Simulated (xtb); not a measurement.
# C2H9B3 (SMILES BBCCB) at GFN2-xTB

What is the energy change on altering one bond length of C2H9B3 at GFN2-xTB? 

The calculation is run with xtb 6.7.1.

8 further runs of the same task are left out: 8 set aside as unsound or not needed.

## (1) Starting point

C2H9B3: 14 atoms, total charge 0, spin state singlet. SMILES: `BBCCB`. The shape is that of a GFN2-xTB optimisation. This is one conformer, not always the lowest.

Bond lengths: B1–B2 1.622 Å, B2–C3 1.589 Å, C3–C4 1.539 Å, C4–B5 1.567 Å, B1–H6 1.174 Å, B1–H7 1.174 Å, B2–H8 1.179 Å, C3–H9 1.096 Å, C3–H10 1.092 Å, C4–H11 1.096 Å, C4–H12 1.096 Å, B5–H13 1.171 Å, B5–H14 1.171 Å. Some angles: B1–B2–C3 123.0°, B2–C3–C4 116.4°, C3–C4–B5 117.2°, B1–B2–H8 121.9°, C3–B2–H8 115.1°, B2–B1–H6 122.5°, B2–B1–H7 123.2°, B2–C3–H9 104.9°, B2–C3–H10 112.7°, C4–C3–H9 108.1°.

## (2) Energy and forces at GFN2-xTB

Contents of struc.xyz:

```xyz
14

B     -1.760090     1.945360     1.135470
B     -1.217000     0.469020     0.740360
C     -0.032380     0.231420    -0.291510
C      0.771040    -1.070160    -0.124450
B      1.862520    -1.383070    -1.204410
H     -1.362950     2.534380     2.070400
H     -2.587020     2.511630     0.523790
H     -1.701280    -0.511690     1.181330
H     -0.515640     0.210490    -1.275460
H      0.666450     1.070140    -0.331860
H      1.246110    -1.063460     0.863160
H      0.075670    -1.915780    -0.076140
H      2.502410    -2.358380    -1.096890
H      2.052140    -0.669900    -2.113770
```

Command:

```sh
$ xtb struc.xyz --json --grad -c 0 --uhf 0 | tee out.txt
```

What it wrote:

```text
* xtb version 6.7.1
[...]
          :  # basis functions                  29          :
[...]
          :  # electrons                        26          :
[...]
          :  Hamiltonian                  GFN2-xTB          :
[...]
          :  net charge                          0          :
          :  unpaired electrons                  0          :
[...]
   *** convergence criteria satisfied after 13 iterations ***
[...]
         ::                     SUMMARY                     ::
         :::::::::::::::::::::::::::::::::::::::::::::::::::::
         :: total energy             -12.508195357180 Eh    ::
         :: gradient norm              0.000787096555 Eh/a0 ::
         :: HOMO-LUMO gap              3.326196595059 eV    ::
         ::.................................................::
         :: SCC energy               -12.676845709399 Eh    ::
         :: -> isotropic ES            0.049272736124 Eh    ::
         :: -> anisotropic ES          0.008880495749 Eh    ::
         :: -> anisotropic XC          0.000320163919 Eh    ::
         :: -> dispersion             -0.006421407657 Eh    ::
         :: repulsion energy           0.168650352219 Eh    ::
         :: add. restraining           0.000000000000 Eh    ::
         :: total charge              -0.000000000000 e     ::
         :::::::::::::::::::::::::::::::::::::::::::::::::::::
[...]
        13        2.0000           -0.3693304             -10.0500 (HOMO)
        14                         -0.2470949              -6.7238 (LUMO)
[...]
     #   Z          covCN         q      C6AA      α(0)
     1   5 B        2.843     0.159    18.845     7.249
     2   5 B        2.802     0.168    18.735     7.233
     3   6 C        3.720    -0.134    23.200     6.879
     4   6 C        3.722    -0.139    23.299     6.893
     5   5 B        2.778     0.242    17.713     7.037
     6   1 H        0.938    -0.086     5.090     3.527
     7   1 H        0.938    -0.087     5.116     3.536
     8   1 H        0.936    -0.089     5.178     3.558
     9   1 H        0.924     0.045     2.383     2.414
    10   1 H        0.924     0.022     2.701     2.570
    11   1 H        0.924     0.043     2.408     2.427
    12   1 H        0.924     0.048     2.343     2.394
    13   1 H        0.939    -0.099     5.522     3.674
    14   1 H        0.939    -0.094     5.354     3.618
[...]
molecular dipole:
                 x           y           z       tot (Debye)
 q only:       -0.070      -0.051       0.035
   full:       -0.056      -0.055       0.024       0.209
molecular quadrupole (traceless):
[...]
          | TOTAL ENERGY              -12.508195357180 Eh   |
          | GRADIENT NORM               0.000787096555 Eh/α |
          | HOMO-LUMO GAP               3.326196595059 eV   |
           -------------------------------------------------
[...]
```

Standard error:

```text
normal termination of xtb
```

It took 0.055 s on 1 thread of Intel Xeon Platinum 8375C at 2.90GHz (Ice Lake), shared host.

## (3) The distorted shape

Contents of in.coord:

```
$coord angs
    -0.7677950     1.2658500     1.8694710  B
    -0.2247050    -0.2104900     1.4743610  B
     0.9599150    -0.4480900     0.4424910  C
     1.7633350    -1.7496700     0.6095510  C
     2.8548150    -2.0625800    -0.4704090  B
    -0.3706550     1.8548700     2.8044010  H
    -2.5870200     2.5116300     0.5237900  H
    -0.7089850    -1.1912000     1.9153310  H
     0.4766550    -0.4690200    -0.5414590  H
     1.6587450     0.3906300     0.4021410  H
     2.2384050    -1.7429700     1.5971610  H
     1.0679650    -2.5952900     0.6578610  H
     3.4947050    -3.0378900    -0.3628890  H
     3.0444350    -1.3494100    -1.3797690  H
$end
```

Command:

```sh
$ xtb in.coord --grad --parallel 1 > run.log
```

What it wrote, cut to the lines that bear on the results:

```text
* xtb version 6.7.1
[...]
          :  # basis functions                  29          :
[...]
          :  # electrons                        26          :
[...]
          :  Hamiltonian                  GFN2-xTB          :
[...]
          :  net charge                          0          :
          :  unpaired electrons                  0          :
[...]
   *** convergence criteria satisfied after 16 iterations ***
[...]
         ::                     SUMMARY                     ::
         :::::::::::::::::::::::::::::::::::::::::::::::::::::
         :: total energy             -12.370415954369 Eh    ::
         :: gradient norm              0.045558243497 Eh/a0 ::
         :: HOMO-LUMO gap              1.370313557603 eV    ::
         ::.................................................::
         :: SCC energy               -12.527733423198 Eh    ::
         :: -> isotropic ES            0.049177537213 Eh    ::
         :: -> anisotropic ES          0.006077822235 Eh    ::
         :: -> anisotropic XC          0.001459962027 Eh    ::
         :: -> dispersion             -0.006897356823 Eh    ::
         :: repulsion energy           0.157317468829 Eh    ::
         :: add. restraining           0.000000000000 Eh    ::
         :: total charge               0.000000000000 e     ::
         :::::::::::::::::::::::::::::::::::::::::::::::::::::
[...]
        13        2.0000           -0.3577099              -9.7338 (HOMO)
        14                         -0.3073518              -8.3635 (LUMO)
[...]
molecular dipole:
                 x           y           z       tot (Debye)
 q only:        0.677      -0.660       0.379
   full:        0.648      -0.526       0.435       2.393
molecular quadrupole (traceless):
[...]
          | TOTAL ENERGY              -12.370415954369 Eh   |
          | GRADIENT NORM               0.045558243497 Eh/α |
          | HOMO-LUMO GAP               1.370313557603 eV   |
           -------------------------------------------------
[...]
```

Standard error:

```text
normal termination of xtb
```

It took 0.048 s on 1 thread of Intel Xeon Platinum 8375C at 2.90GHz (Ice Lake), shared host.

## (4) Summary of results

At GFN2-xTB:

```
                                                         quantity          value
                                        first shape: total energy   -12.50820 Eh
                                       first shape: dipole moment         0.21 D
                                         first shape: HOMO energy      -10.05 eV
                                         first shape: LUMO energy       -6.72 eV
                                       first shape: HOMO–LUMO gap        3.33 eV
                                   first shape: dispersion energy  -16.86 kJ/mol
                            first shape: largest force on an atom     0.028 eV/Å
                      first shape: mean polarisability (D4 model)     63.0 bohr³
                                    distorted shape: total energy   -12.37042 Eh
                                   distorted shape: dipole moment         2.39 D
                                     distorted shape: HOMO energy       -9.73 eV
                                     distorted shape: LUMO energy       -8.36 eV
                                   distorted shape: HOMO–LUMO gap        1.37 eV
                               distorted shape: dispersion energy  -18.11 kJ/mol
                        distorted shape: largest force on an atom     1.943 eV/Å
                  distorted shape: mean polarisability (D4 model)     74.2 bohr³
energy change with the B1–H7 bond stretched from 1.174 to 2.583 Å       3.749 eV
```

With the B1–H7 bond stretched from 1.174 to 2.583 Å the energy rises by 3.75 eV (86 kcal/mol).
